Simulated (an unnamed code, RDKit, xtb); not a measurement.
# C3H10B2FN: ranking a sample of isomers, part 2 of 2

A sample of isomers of C3H10B2FN is drawn. Aim: find which of them has the lowest free energy at 298.15 K, then its properties. The sample is small against all isomers, and the most stable one of this formula need not be in it.

xtb, the unnamed code and PySCF; isolated molecules. Earlier steps stand in the parts before.

## Step 10: c778b at MP2/def2-TZVPP

The input, input.yaml:

```yaml
crystal:
  periodic: [false, false, false]
  atoms:
    - symbol: C
      position_ang: [0.124841, 1.384517, 2.105977]
    - symbol: C
      position_ang: [0.192808, -0.024632, 1.515274]
    - symbol: C
      position_ang: [-1.011138, -0.909066, 1.886551]
    - symbol: B
      position_ang: [-1.049105, -2.325947, 1.201597]
    - symbol: B
      position_ang: [-1.587656, -4.812899, 1.343089]
    - symbol: F
      position_ang: [-2.014075, -5.810391, 2.132349]
    - symbol: N
      position_ang: [-1.482368, -3.499912, 1.893601]
    - symbol: H
      position_ang: [0.078332, 1.355800, 3.215088]
    - symbol: H
      position_ang: [1.008365, 1.993135, 1.824725]
    - symbol: H
      position_ang: [-0.780040, 1.923711, 1.754150]
    - symbol: H
      position_ang: [1.130928, -0.519934, 1.850386]
    - symbol: H
      position_ang: [0.271688, 0.034924, 0.407870]
    - symbol: H
      position_ang: [-1.118034, -0.973444, 2.993891]
    - symbol: H
      position_ang: [-1.942819, -0.395905, 1.537146]
    - symbol: H
      position_ang: [-0.734864, -2.462550, 0.030700]
    - symbol: H
      position_ang: [-1.744191, -3.403004, 2.882951]
    - symbol: H
      position_ang: [-1.302627, -5.050835, 0.188138]
basis:
  gaussian:
    orbitals: def2-TZVPP
correlation:
  method: mp2
  frozen_orbitals: {F: 1, C: 1, H: 0, "N": 1, B: 1}
```

Command:

```
$ dft run input.yaml --threads 4 --pin off --max-ram 7830MiB --events-out events.jsonl --progress --plain --runs-dir runs
```

The program printed:

```text
Warning: RAYON_NUM_THREADS=4 ignored (pool sized by the plan → 4); use --threads N
Functional definition: HF
  name "HF"
  exchange = exact_x
  correlation = 0
2113 factors; integrals over basis functions are off by at most 1.1e-3 eV
mean field evaluation 1: about -8782.1280 eV, gradient 4.9e1 eV
mean field evaluation 2: about -8782.3482 eV, gradient 4.9e1 eV
mean field evaluation 4: about -8788.1279 eV, gradient 4.8e0 eV
mean field evaluation 8: about -8788.2090 eV, gradient 2.5e-1 eV
mean field -8788.20928454 eV, -322.9607343445 hartree, gradient 5.9e-6 eV, S^2 0.000000; 0 other end points of the search recorded, 0 dependent functions left out
7 core orbitals not correlated: weight in the atoms' cores, before any rotation towards them, 1.000 or more for the frozen orbitals, at most 0.000 for the correlated occupied ones
reference -8788.20928454 eV, -322.9607343445 hartree; 20, 20 occupied and 330, 330 virtual orbitals, 2113 factors
second order -32.07314042 eV of doubles, -0.00000000 eV of singles
Total energy: -8820.28242496 eV, -324.1394005151 hartree
```

Wall time 9 s (4 threads of Arm Neoverse V1, shared host); peak memory 1.2 GiB.

## Step 11: c861d at CCSD(T)/def2-SVP

The input, input.yaml:

```yaml
crystal:
  periodic: [false, false, false]
  atoms:
    - {symbol: C, position_ang: [1.080645, 2.029056, 0.773145]}
    - {symbol: C, position_ang: [-0.349834, 1.497865, 0.666598]}
    - {symbol: C, position_ang: [-0.478699, 0.287829, -0.274688]}
    - {symbol: B, position_ang: [-1.992959, -0.194223, -0.507818]}
    - {symbol: B, position_ang: [0.200132, -1.022472, 0.203460]}
    - {symbol: F, position_ang: [0.568749, -1.957440, -0.700504]}
    - {symbol: N, position_ang: [-2.297703, -1.316049, -1.288028]}
    - {symbol: H, position_ang: [1.770080, 1.249452, 1.162108]}
    - {symbol: H, position_ang: [1.468611, 2.341317, -0.219653]}
    - {symbol: H, position_ang: [1.149643, 2.904937, 1.450022]}
    - {symbol: H, position_ang: [-1.027853, 2.312824, 0.332267]}
    - {symbol: H, position_ang: [-0.714320, 1.209075, 1.676723]}
    - {symbol: H, position_ang: [-0.105056, 0.524535, -1.300042]}
    - {symbol: H, position_ang: [-2.919709, 0.409700, 0.008446]}
    - {symbol: H, position_ang: [-3.253186, -1.624194, -1.466517]}
    - {symbol: H, position_ang: [-1.584654, -1.900841, -1.730808]}
    - {symbol: H, position_ang: [0.368233, -1.325465, 1.376262]}
basis:
  gaussian: {orbitals: def2-SVP}
correlation: {method: ccsd_t, frozen_orbitals: {F: 1, C: 1, H: 0, "N": 1, B: 1}}
```

Command:

```
$ dft run input.yaml --threads 4 --pin off --max-ram 7830MiB --events-out events.jsonl --progress --plain --runs-dir runs
```

The program printed, cut to the lines that bear on the results:

```text
Warning: RAYON_NUM_THREADS=4 ignored (pool sized by the plan → 4); use --threads N
[... 2 set-up lines as earlier in the session ...]
[...]
1516 factors; integrals over basis functions are off by at most 1.3e-3 eV
[...]
mean field -8777.05464072 eV, -322.5508087453 hartree, gradient 1.7e-6 eV, S^2 0.000000; 0 other end points of the search recorded, 0 dependent functions left out
7 core orbitals not correlated: weight in the atoms' cores, before any rotation towards them, 1.000 or more for the frozen orbitals, at most 0.000 for the correlated occupied ones
reference -8777.05464072 eV, -322.5508087453 hartree; 20, 20 occupied and 121, 121 virtual orbitals, 1516 factors
second order -25.97405342 eV of doubles, -0.00000000 eV of singles
cycle   1  -27.09549064 eV  change    -1.1e0 eV  update   1.1e-1
[...]
cycle   9  -27.91124185 eV  change   -2.2e-5 eV  update   3.6e-5
perturbative correction -0.78663144 eV, -0.0289081722 hartree
Total energy: -8805.75251401 eV, -323.6054361366 hartree
```

It took 40 s on 4 threads of Arm Neoverse V1, shared host; peak memory 1.4 GiB.

## Step 12: Putting it together

Energies in kcal/mol from c778b; G adds the thermal terms to the CCSD(T)/def2-SVP + MP2/def2-TZVPP - MP2/def2-SVP energy. The columns left of the relaxed level are at the tight-binding geometries.

| label | SMILES | spin | GFN2-xTB | HF/STO-3G | r2SCAN-D4/def2-SVP | PBE-D3(BJ)/def2-SVP | HF/def2-SVP | MP2/def2-SVP | CCSD(T)/def2-SVP + MP2/def2-TZVPP - MP2/def2-SVP | G | share at equilibrium | T1 |
| --- | --- | --- | --- | --- | --- | --- | --- | --- | --- | --- | --- | --- |
| c778b | CCCBNBF | singlet | 0.0 | 0.0 | 0.0 | 0.0 | 0.0 | 0.0 | 0.0 | 0.0 | 100.0 % | 0.011 |
| c861d | CC[C@H](BN)BF | singlet | 24.9 | 31.9 | 20.6 | 19.4 | 26.3 | 21.6 | 20.1 | 19.8 | < 0.1 % | 0.013 |
| c948a | BN(CC)CBF | singlet | 21.6 | 43.4 | 44.7 | 42.1 | 49.0 | 45.3 | 43.6 | 42.5 | < 0.1 % | 0.014 |

Lowest found: c778b, `CCCBNBF`, a singlet. Bond lengths: C1–C2 1.529 Å, C2–C3 1.539 Å, C3–B4 1.574 Å, B5–F6 1.342 Å, B4–N7 1.430 Å, B5–N7 1.428 Å, C1–H8 1.110 Å, C1–H9 1.109 Å, C1–H10 1.111 Å, C2–H11 1.113 Å, C2–H12 1.112 Å, C3–H13 1.114 Å, C3–H14 1.120 Å, B4–H15 1.220 Å, N7–H16 1.028 Å, B5–H17 1.213 Å. Some angles: C1–C2–C3 113.7°, C2–C3–B4 115.5°, C3–B4–N7 122.4°, F6–B5–N7 118.7°, B4–N7–B5 126.2°, C1–C2–H11 109.3°, C1–C2–H12 109.8°, C3–C2–H11 109.3°, C3–C2–H12 109.1°, C2–C1–H8 111.3°.

```xyz
17

C     0.1248    1.3845    2.1060
C     0.1928   -0.0246    1.5153
C    -1.0111   -0.9091    1.8866
B    -1.0491   -2.3259    1.2016
B    -1.5877   -4.8129    1.3431
F    -2.0141   -5.8104    2.1323
N    -1.4824   -3.4999    1.8936
H     0.0783    1.3558    3.2151
H     1.0084    1.9931    1.8247
H    -0.7800    1.9237    1.7542
H     1.1309   -0.5199    1.8504
H     0.2717    0.0349    0.4079
H    -1.1180   -0.9734    2.9939
H    -1.9428   -0.3959    1.5371
H    -0.7349   -2.4625    0.0307
H    -1.7442   -3.4030    2.8830
H    -1.3026   -5.0508    0.1881
```

## Step 13: Summary of results

The summary covers parts 1 to 2.

| quantity | value |
| --- | --- |
| lowest structure found | CCCBNBF, singlet |
| next finalist | CC[C@H](BN)BF, singlet, 19.8 kcal/mol higher in G |
| share at equilibrium, among the finalists | 100.0 % |
| funnel | 20 starts, 18 minima at GFN2-xTB, 8 screening runs, 3 relaxed, 3 ranked |

In words: `CCCBNBF` comes out lowest. The margin of 19.8 kcal/mol over the next finalist is beyond the usual error of the last level; it says nothing of structures that weren't ranked. GFN2-xTB, HF/STO-3G, r2SCAN-D4/def2-SVP, PBE-D3(BJ)/def2-SVP, HF/def2-SVP and MP2/def2-SVP already put its bonding pattern lowest among the structures in one piece. 6 minima inside the window were never screened. Lowest found is not proven lowest: the search is finite, and each finalist counts with one conformer. Only 5 drawn patterns were tried, so whole families of isomers are missing, and the result ranks this sample alone. The lowest isomer need not be the one that is made and kept in a bottle, which depends on barriers.
